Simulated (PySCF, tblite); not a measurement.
# C₄H₉AsBN: geometry, infrared bands and NMR shifts

Wanted: the infrared bands and NMR shifts of C₄H₉AsBN (`C=N[B@@H-]([AsH3+])C#CC`), by calculation.

Programs: tblite 0.8.0 and PySCF 2.14.0, with density-fitted response routines of our own. Each step states its level of theory. These are calculated values for one molecule in the gas phase, unless marked as measured. Atoms are numbered from 0 throughout.

## Step 1: Starting geometry

16 atoms, charge 0, multiplicity 1; geometry from: force field or distance geometry start.

Bonds of the start (Å): C0–N1 1.27, N1–B2 1.52, B2–As3 2.06, B2–C4 1.53, C4–C5 1.20, C5–C6 1.47, C0–H7 1.09, C0–H8 1.09, B2–H9 1.19, As3–H10 1.56, As3–H11 1.56, As3–H12 1.58, C6–H13 1.11, C6–H14 1.10, C6–H15 1.12.

## Step 2: Geometry optimisation with GFN2-xTB

What the job is given:

```
{"job": {"kind": "relax", "xc": "GFN2-xTB", "basis": "xTB"}, "charge": 0, "multiplicity": 1}
C     -2.580500    -1.407300    -0.668000
N     -1.355500    -1.213300    -0.386900
B     -0.666800     0.138600    -0.496600
As    -1.440500     1.447700     0.888400
C      0.838900    -0.021300    -0.252100
C      2.018800    -0.145300    -0.073200
C      3.461100    -0.292900     0.155900
H     -3.212800    -0.586700    -1.016000
H     -3.015600    -2.396700    -0.559900
H     -0.853200     0.584100    -1.589100
H     -0.394600     2.597800     0.841000
H     -2.849000     1.748700     0.288800
H     -1.427000     0.549400     2.191000
H      3.797600     0.442200     0.914500
H      4.004100    -0.115300    -0.788100
H      3.667500    -1.320600     0.538800
```

On the command line:

```bash
> OMP_NUM_THREADS=1 python probes_run.py task.json out
```

One launch serves the whole session: the jobs run in the order shown.

Log:

```text
step      E/eV     max force
  0    -530.68032    2.211
  1    -530.88821    2.283
  2    -531.23948    2.235
  3    -531.34493    7.213
  4    -531.66592    1.633
  5    -531.75730    0.835
  6    -531.84798    0.523
  7    -531.89322    0.642
  8    -531.97355    0.811
  9    -532.04359    0.696
 10    -532.09868    0.476
 11    -532.13403    0.610
 12    -532.16285    0.690
 13    -532.20661    0.804
 14    -532.27115    0.872
 15    -532.31778    0.582
 16    -532.38712    0.628
 17    -532.41581    0.454
 18    -532.45281    0.450
 19    -532.48893    0.548
 20    -532.54449    0.793
 21    -532.61051    0.969
 22    -532.70378    1.108
 23    -532.80598    1.091
 24    -532.91438    0.815
 25    -532.97993    1.049
 26    -533.01442    0.673
 27    -533.04520    0.426
 28    -533.06102    0.366
 29    -533.06898    0.271
 30    -533.07725    0.252
 31    -533.08794    0.290
 32    -533.09429    0.314
 33    -533.10087    0.243
 34    -533.10950    0.272
 35    -533.12282    0.356
 36    -533.13527    0.330
 37    -533.14530    0.214
 38    -533.15072    0.198
 39    -533.15464    0.179
 40    -533.15957    0.238
 41    -533.16592    0.216
 42    -533.17144    0.193
 43    -533.17471    0.147
 44    -533.17638    0.110
 45    -533.17793    0.143
 46    -533.18003    0.170
 47    -533.18268    0.222
 48    -533.18482    0.114
 49    -533.18669    0.108
 50    -533.18840    0.148
 51    -533.19051    0.225
 52    -533.19292    0.258
 53    -533.19515    0.191
 54    -533.19668    0.155
 55    -533.19777    0.111
 56    -533.19891    0.137
 57    -533.20025    0.142
 58    -533.20151    0.096
 59    -533.20248    0.098
 60    -533.20344    0.115
 61    -533.20481    0.146
 62    -533.20665    0.154
 63    -533.20832    0.118
 64    -533.20935    0.072
 65    -533.20997    0.062
 66    -533.21063    0.082
 67    -533.21157    0.099
 68    -533.21260    0.100
 69    -533.21339    0.080
 70    -533.21403    0.078
 71    -533.21473    0.072
 72    -533.21575    0.102
 73    -533.21706    0.116
 74    -533.21845    0.147
 75    -533.21953    0.090
 76    -533.22041    0.124
 77    -533.22114    0.076
 78    -533.22189    0.063
 79    -533.22253    0.069
 80    -533.22298    0.050
 81    -533.22323    0.042
 82    -533.22340    0.033
 83    -533.22360    0.043
 84    -533.22389    0.065
 85    -533.22431    0.075
 86    -533.22488    0.101
 87    -533.22556    0.081
 88    -533.22636    0.083
 89    -533.22723    0.118
 90    -533.22806    0.083
 91    -533.22857    0.072
 92    -533.22880    0.039
 93    -533.22895    0.043
 94    -533.22912    0.033
 95    -533.22945    0.056
 96    -533.22986    0.081
 97    -533.23057    0.092
 98    -533.23168    0.107
 99    -533.23312    0.108
100    -533.23388    0.084
101    -533.23364    0.162
102    -533.23499    0.046
103    -533.23527    0.032
104    -533.23566    0.024
105    -533.23578    0.022
106    -533.23588    0.023
107    -533.23597    0.024
108    -533.23610    0.039
109    -533.23624    0.039
110    -533.23637    0.027
111    -533.23650    0.031
112    -533.23667    0.033
113    -533.23697    0.060
114    -533.23747    0.073
115    -533.23825    0.078
116    -533.23928    0.068
117    -533.24033    0.068
118    -533.24116    0.079
119    -533.24169    0.094
120    -533.24219    0.088
121    -533.24265    0.053
122    -533.24293    0.023
123    -533.24303    0.026
124    -533.24313    0.027
125    -533.24323    0.026
126    -533.24338    0.030
127    -533.24366    0.050
128    -533.24399    0.053
129    -533.24429    0.038
130    -533.24451    0.043
131    -533.24474    0.050
132    -533.24506    0.078
133    -533.24558    0.103
134    -533.24631    0.101
135    -533.24722    0.097
136    -533.24826    0.085
137    -533.24923    0.077
138    -533.24720    0.280
139    -533.25042    0.085
140    -533.25098    0.046
141    -533.25211    0.056
142    -533.25258    0.072
143    -533.25287    0.032
144    -533.25309    0.033
145    -533.25335    0.025
146    -533.25351    0.028
147    -533.25362    0.031
148    -533.25372    0.024
149    -533.25387    0.020
150    -533.25399    0.025
151    -533.25420    0.035
152    -533.25446    0.039
153    -533.25484    0.052
154    -533.25545    0.063
155    -533.25611    0.187
156    -533.25757    0.214
157    -533.25834    0.228
158    -533.26044    0.387
159    -533.26511    0.123
160    -533.26824    0.189
161    -533.27268    0.206
162    -533.27563    0.180
163    -533.27594    0.232
164    -533.27622    0.125
165    -533.27542    0.250
166    -533.27721    0.063
167    -533.27744    0.041
168    -533.27761    0.020
169    -533.27780    0.019
170    -533.27782    0.019
171    -533.27785    0.017
172    -533.27787    0.016
173    -533.27791    0.013
174    -533.27797    0.019
175    -533.27803    0.027
176    -533.27809    0.027
177    -533.27815    0.019
178    -533.27820    0.012
179    -533.27824    0.011
180    -533.27826    0.016
181    -533.27828    0.016
182    -533.27832    0.014
183    -533.27835    0.010
```

Relaxation path: (not every step is listed)

```
step  energy from step 0 (eV)  largest force (eV/Å)
   0                   0.0000                2.2112
   1                  -0.2079                2.2832
   2                  -0.5592                2.2350
   3                  -0.6646                7.2127
   4                  -0.9856                1.6328
   5                  -1.0770                0.8350
   6                  -1.1677                0.5232
   7                  -1.2129                0.6418
   8                  -1.2932                0.8108
  25                  -2.2996                1.0487
  42                  -2.4911                0.1933
  59                  -2.5222                0.0980
  76                  -2.5401                0.1241
  93                  -2.5486                0.0432
 110                  -2.5560                0.0268
 127                  -2.5633                0.0505
 144                  -2.5728                0.0333
 161                  -2.5924                0.2062
 178                  -2.5979                0.0121
 179                  -2.5979                0.0108
 180                  -2.5979                0.0156
 181                  -2.5980                0.0158
 182                  -2.5980                0.0136
 183                  -2.5980                0.0098
```

Distances of close pairs at the start and the end, largest changes first:

```
   bond  before (Å)  after (Å)  change (Å)
 B2–As3       2.057      3.549      +1.492
  N1–B2       1.521      1.352      -0.169
As3–H12       1.582      1.491      -0.091
As3–H10       1.555      1.489      -0.066
As3–H11       1.560      1.504      -0.056
  C0–N1       1.272      1.238      -0.034
 C6–H15       1.116      1.090      -0.026
  B2–H9       1.194      1.173      -0.021
```

The next job starts from the end point, and lists it.

## Step 3: Harmonic vibrations with GFN2-xTB

What the job is given:

```
{"job": {"kind": "ir", "xc": "GFN2-xTB", "basis": "xTB"}, "charge": 0, "multiplicity": 1}
C     -2.473843    -1.475046    -0.539131
N     -1.551076    -0.775530    -0.976546
B     -0.448208    -0.291940    -1.591525
As    -1.949586     1.608512     1.002375
C      0.864224    -0.277186    -0.831999
C      1.911957    -0.258665    -0.236032
C      3.172909    -0.233928     0.474152
H     -3.245204    -1.049752     0.106741
H     -2.564686    -2.535641    -0.775488
H     -0.550847     0.160371    -2.669296
H     -0.912913     2.374081     0.255963
H     -1.873829     2.623327     2.110413
H     -0.879568     0.819757     1.678208
H      3.139993     0.521406     1.259726
H      3.987863     0.004492    -0.209758
H      3.365213    -1.205316     0.930785
```

Log:

```text
mode    cm-1     km/mol
  1     -20.3      0.04
  2      19.7      0.40
  3      58.0      0.45
  4      69.0      3.38
  5      77.0      4.82
  6      89.7      1.38
  7     147.0      1.73
  8     168.1      0.29
  9     169.7      0.23
 10     192.3     14.83
 11     215.3      4.66
 12     307.5      2.04
 13     330.5      0.61
 14     445.1      7.41
 15     538.4     23.63
 16     733.9     33.46
 17     756.2     25.29
 18     926.2      8.18
 19     968.9     32.19
 20    1002.9    200.37
 21    1014.6      7.32
 22    1024.9      2.93
 23    1028.6    104.21
 24    1036.1     97.96
 25    1100.7     29.81
 26    1113.6     10.55
 27    1261.2     64.02
 28    1386.5      1.09
 29    1448.7      1.36
 30    1456.0      4.21
 31    1457.4      4.68
 32    1914.6    801.14
 33    1918.1     21.68
 34    1998.5    739.01
 35    2012.9    481.48
 36    2334.0    120.92
 37    2587.2    112.44
 38    2896.0     81.42
 39    2932.7     64.50
 40    2994.6     24.89
 41    2996.1     25.96
 42    3004.6     34.28
```

Which atoms move in the most intense modes:

```
cm⁻¹  km/mol                         atoms
1003   200.4  H12 37 %, H10 37 %, H11 23 %
1029   104.2  H10 36 %, H12 36 %, H11 26 %
1036    98.0  H11 49 %, H12 25 %, H10 25 %
1915   801.1                      H11 98 %
1998   739.0                      H12 91 %
2013   481.5                      H10 91 %
2334   120.9              C5 52 %, C4 46 %
2587   112.4                       H9 92 %
```

The optimised geometry no longer has the bonds of the starting formula, so what follows describes that rearranged structure.

## Step 4: Nuclear shieldings: PBE0/pcSseg-1

Same as in step 3 but for these lines:

```diff
@@ -1,2 +1,2 @@
-{"job": {"kind": "ir", "xc": "GFN2-xTB", "basis": "xTB"}, "charge": 0, "multiplicity": 1}
+{"job": {"kind": "nmr", "xc": "PBE0", "basis": "pcSseg-1"}, "charge": 0, "multiplicity": 1}
 C     -2.473843    -1.475046    -0.539131
```

Level: GIAO PBE0/pcSseg-1 NMR shielding, non-relativistic, gas phase.

Log:

```text
coarse grid: 60600 points
cycle   1  E = -2472.3466839300  dE = -1.534e-01  |g| = 7.884e-01  |ddm| = 3.732e+00
cycle   2  E = -2472.2791716159  dE =  6.751e-02  |g| = 8.206e-01  |ddm| = 1.105e+00
cycle   3  E = -2472.3804486260  dE = -1.013e-01  |g| = 3.802e-01  |ddm| = 8.342e-01
cycle   4  E = -2472.4138621907  dE = -3.341e-02  |g| = 7.817e-02  |ddm| = 2.889e-01
cycle   5  E = -2472.4149885257  dE = -1.126e-03  |g| = 3.022e-02  |ddm| = 8.532e-02
cycle   6  E = -2472.4151996666  dE = -2.111e-04  |g| = 7.438e-03  |ddm| = 2.286e-02
cycle   7  E = -2472.4152109668  dE = -1.130e-05  |g| = 2.341e-03  |ddm| = 7.993e-03
cycle   8  E = -2472.4152123294  dE = -1.363e-06  |g| = 5.547e-04  |ddm| = 2.384e-03
final grid: 128456 points
cycle   9  E = -2472.4152123554  dE =  5.240e-08  |g| = 8.263e-04  |ddm| = 1.954e-03
cycle  10  E = -2472.4152119893  dE =  3.661e-07  |g| = 1.450e-03  |ddm| = 1.806e-03
cycle  11  E = -2472.4152125162  dE = -5.269e-07  |g| = 2.973e-04  |ddm| = 1.180e-03
cycle  12  E = -2472.4152125374  dE = -2.117e-08  |g| = 2.239e-05  |ddm| = 2.128e-04
cycle  13  E = -2472.4152125375  dE = -1.410e-10  |g| = 7.137e-06  |ddm| = 3.213e-05
converged SCF energy = -2472.4152125375

GIAO shielding tensors (ppm)
atom      isotropic    diamagn.    paramagn.     s11        s22        s33       span
  0 C       44.043     254.901    -210.858    -33.880     26.166    139.843    173.723
  1 N     -164.256     327.961    -492.217   -383.397   -175.728     66.358    449.755
  2 B       84.831     201.892    -117.061     58.692     65.974    129.828     71.136
  3 As    1950.966    2879.266    -928.300   1840.670   1990.107   2022.120    181.450
  4 C       98.570     256.892    -158.322     10.798     13.844    271.066    260.268
  5 C       67.855     276.207    -208.352    -18.223      3.028    218.760    236.984
  6 C      180.212     252.212     -72.000    172.053    173.622    194.961     22.908
  7 H       24.036      30.636      -6.600     21.720     23.293     27.095      5.375
  8 H       23.963      28.474      -4.511     22.021     23.557     26.311      4.290
  9 H       26.777      30.080      -3.303     24.617     26.767     28.948      4.331
 10 H       29.557      31.911      -2.354     21.609     25.609     41.453     19.844
 11 H       29.663      29.904      -0.242     22.608     23.317     43.062     20.454
 12 H       29.549      33.408      -3.859     22.040     25.409     41.198     19.158
 13 H       29.565      31.093      -1.528     24.502     28.685     35.507     11.004
 14 H       29.483      26.368       3.115     24.521     27.628     36.299     11.778
 15 H       29.614      28.976       0.638     24.738     27.765     36.338     11.600
```

Run time: 28 s. Hardware: 1 thread of Arm Neoverse V1, shared host; peak memory 0.88 GiB.

Shifts follow as δ = σ(reference) − σ, with reference shieldings (ppm) from runs at the same level and on the same kind of geometry: ¹H TMS 31.72, ¹³C TMS 186.9, ¹⁵N NH3 267.7, ¹¹B BF3·OEt2 100.1, ⁷⁵As AsH3 1989. The references are single molecules in the gas phase, so shifts against H2O, NH3, PH3, H3PO4 or CFCl3 are not on the usual liquid scales and can be off by tens of ppm. Shifts against hydride references such as AlH4− lie on their own scale. Each atom is listed at this fixed geometry, with no averaging over motion; a spectrum would average atoms that exchange fast.

```
atoms  σ (ppm)  δ (ppm)
   C0     44.0    142.9
   C5     67.9    119.1
   C4     98.6     88.4
   C6    180.2      6.7
   H8    23.96     7.75
   H7    24.04     7.68
   H9    26.78     4.94
  H14    29.48     2.23
  H12    29.55     2.17
  H10    29.56     2.16
  H13    29.56     2.15
  H15    29.61     2.10
  H11    29.66     2.05
   N1   -164.3    432.0
   B2     84.8     15.2
  As3     1951       38
```

The run also stored atomic charges by several schemes (e):

```
atoms  Mulliken    IAO  Hirshfeld  ESP fit
   C0      0.08  -0.08       0.04     0.12
   N1     -0.39  -0.17      -0.11    -0.33
   B2      0.25   0.05       0.11     0.39
  As3     -0.17   0.06       0.09    -0.10
   C4     -0.21  -0.18      -0.15    -0.40
   C5     -0.23  -0.01      -0.03     0.15
   C6     -0.17  -0.44      -0.09    -0.48
```

Mayer bond orders: C0–N1 1.89, N1–B2 1.34, B2–As3 0.01, B2–C4 1.07, C4–C5 2.54, C5–C6 1.18.

## Step 5: Results

| quantity | value |
| --- | --- |
| strongest single infrared mode (GFN2-xTB) | 1915 cm⁻¹, 801 km/mol |
| zero-point energy (GFN2-xTB) | 68.8 kcal/mol |
| ¹³C shifts against TMS (PBE0/pcSseg-1) | 142.9, 119.1, 88.4, 6.7 ppm |
| ¹H shifts against TMS (PBE0/pcSseg-1) | 7.75, 7.68, 4.94, 2.23, 2.17, 2.16, 2.15, 2.10, 2.05 ppm |
| ¹⁵N shifts against NH3 (PBE0/pcSseg-1) | 432.0 ppm |
| ¹¹B shifts against BF3·OEt2 (PBE0/pcSseg-1) | 15.2 ppm |
| ⁷⁵As shifts against AsH3 (PBE0/pcSseg-1) | 38 ppm |

**Reading.** Relaxing lowered the energy by 2.598 eV in 183 steps; the close pair that moved most is B2–As3, from 2.057 to 3.549 Å. The lowest mode is imaginary (20i cm⁻¹), so the xTB geometry is not a minimum. GFN2-xTB is a fitted tight-binding method: band positions and strengths are rough. Its intensities can rank the bands wrongly. The structure rearranged or came apart on optimisation; the results belong to the end geometry, not to the formula as drawn. Shifts at one fixed geometry are not the observed spectrum, which averages over the motion. At PBE0/pcSseg-1: Shielding is most anisotropic at N1 (span 450 ppm, paramagnetic term -492 ppm). Spin-orbit coupling is left out, which matters for shieldings and couplings at and beside the heavy atoms.
